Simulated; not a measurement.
# H₁₀N₂OSi (built from SMILES N.N[SiH3].O): search for a transition state

Is there a first-order saddle for this ligand exchange through a proton shuttle, which should form Si1–N7, H6–O9, H2–H8 and break Si1–H2, H6–N7, H8–O9, and which two structures does it connect?

Program: an electronic-structure code, Gaussian basis. Level of theory: PBE0-D4, def2-SVP first, then def2-TZVP. These are calculated values, not measurements.

190 further runs of the same task are left out: 190 set aside as unsound or not needed.

### 1 The starting structure

The guess: 14 atoms, charge 0, spin multiplicity 1.

Atoms are counted from 1 here; the program's logs count them from 0.

Bond lengths: Si1–H3 1.496 Å, Si1–H4 1.456 Å, Si1–N5 1.725 Å, Si1–N7 1.838 Å, N5–H10 1.007 Å, N5–H11 1.008 Å, H6–N7 1.213 Å, N7–H12 1.010 Å, N7–H13 1.012 Å, O9–H14 0.958 Å. Angles: H3–Si1–H4 101.1°, H3–Si1–N5 97.0°, H3–Si1–N7 97.5°, H4–Si1–N5 135.7°, H4–Si1–N7 110.9°, N5–Si1–N7 106.3°, Si1–N5–H10 116.5°, Si1–N5–H11 119.0°, H10–N5–H11 109.9°, Si1–N7–H6 111.0°, Si1–N7–H12 110.9°, Si1–N7–H13 111.3°, H6–N7–H12 106.6°, H6–N7–H13 108.7°, H12–N7–H13 108.1°.

Geometry (Å):

```xyz
14
charge 0, multiplicity 1
Si    0.2272    1.1672   -0.0475
H    -0.8833    0.0281    1.3067
H     1.0182    1.9933   -1.0117
H    -0.8630    2.0781    0.2734
N     1.5687    0.4989    0.8067
H    -0.7966   -1.0772   -0.6499
N    -0.3241   -0.1240   -1.2332
H    -1.1924   -0.9360    1.0117
O    -1.3050   -1.9394    0.1835
H     2.3674    1.0997    0.9302
H     1.3995   -0.0248    1.6506
H    -1.0491    0.2309   -1.8409
H     0.4424   -0.4442   -1.8109
H    -0.6098   -2.5505    0.4313
```

Distances that are to change: Si1–N7 1.84 Å, H6–O9 1.30 Å, H2–H8 1.05 Å, Si1–H2 2.09 Å, H6–N7 1.21 Å, H8–O9 1.31 Å.

### 2 Constrained relaxation of the guess

hold/in.yaml

```yaml
crystal:
  periodic: [false, false, false]
  atoms:
    - {symbol: Si, position_ang: [0.227200, 1.167200, -0.047500]}
    - {symbol: H, position_ang: [-0.883300, 0.028100, 1.306700]}
    - {symbol: H, position_ang: [1.018200, 1.993300, -1.011700]}
    - {symbol: H, position_ang: [-0.863000, 2.078100, 0.273400]}
    - {symbol: N, position_ang: [1.568700, 0.498900, 0.806700]}
    - {symbol: H, position_ang: [-0.796600, -1.077200, -0.649900]}
    - {symbol: N, position_ang: [-0.324100, -0.124000, -1.233200]}
    - {symbol: H, position_ang: [-1.192400, -0.936000, 1.011700]}
    - {symbol: O, position_ang: [-1.305000, -1.939400, 0.183500]}
    - {symbol: H, position_ang: [2.367400, 1.099700, 0.930200]}
    - {symbol: H, position_ang: [1.399500, -0.024800, 1.650600]}
    - {symbol: H, position_ang: [-1.049100, 0.230900, -1.840900]}
    - {symbol: H, position_ang: [0.442400, -0.444200, -1.810900]}
    - {symbol: H, position_ang: [-0.609800, -2.550500, 0.431300]}
basis:
  gaussian: {orbitals: def2-SVP}
hamiltonian: {xc: pbe0, dispersion: d4}
relax: {f_tol: 0.04, max_steps: 150, escape_saddle: false, constraints: [{distance: [0, 6]}, {distance: [5, 8]}, {distance: [1, 7]}, {distance: [0, 1]}, {distance: [5, 6]}, {distance: [7, 8]}]}
```

Run with:

```console
> dft run in.yaml --threads 8 --pin off --events-out ev --progress --plain --max-ram 19148MiB
```

Further steps of the session: A starting Hessian; Saddle search in the small basis; Saddle search in triple zeta; Checking the order of the point; Relaxing after a step of 0.30 Å one way along the mode; Relaxing after a step of 0.30 Å the other way along the mode.

Q: Predict the outcome of this session. Wanted: imaginary mode; barrier from the start side; barrier from the end side; energy of the step; pairs that change; zero-point energy at the saddle.

**Answer**, as computed:

| quantity | value |
| --- | --- |
| imaginary mode | 1366i cm⁻¹ |
| barrier from the start side | 25.2 kcal/mol |
| barrier from the end side | 35.9 kcal/mol |
| energy of the step | -10.7 kcal/mol |
| pairs that change | Si1–N7 formed, H2–H8 formed, H6–O9 formed, Si1–H2 broken, H6–N7 broken, H8–O9 broken |
| zero-point energy at the saddle | 2.980 eV |

**Reading.** One imaginary mode, 1366i cm⁻¹, makes this a first-order saddle. It joins the planned start and end. At PBE0-D4/def2-TZVP the electronic barrier is 25.2 kcal/mol, about 43 kT at 298 K, and the step runs 10.7 kcal/mol downhill. With so stiff a mode tunnelling counts: Wigner's rough correction is a factor of 2.8 at 298 K. A step off the saddle overshot and began above it in energy, so the link to its end is likely but not proven. Lower complexes than these ends may exist.

Time and hardware: 198 of the runs behind this (inputs of 2 to 14 atoms) took 0.1 s to 2 min of wall time each (median 0.62 s), on 8 threads of Arm Neoverse V1. For example: PBE0-D4/def2-TZVP relaxation (6 runs, 2 to 9 atoms), 0.15 to 5.5 s each; PBE0-D4/def2-SVP (5 runs, 14 atoms), 0.5 to 49 s each; PBE0-D4/def2-TZVP vibrational analysis (9 runs, 2 to 14 atoms), 0.2 to 93 s each; PBE0-D4/def2-TZVP (2 runs, 14 atoms), 47 to 96 s each. Each time covers all that its run computed. The hosts were shared with other jobs. The program was a development build.
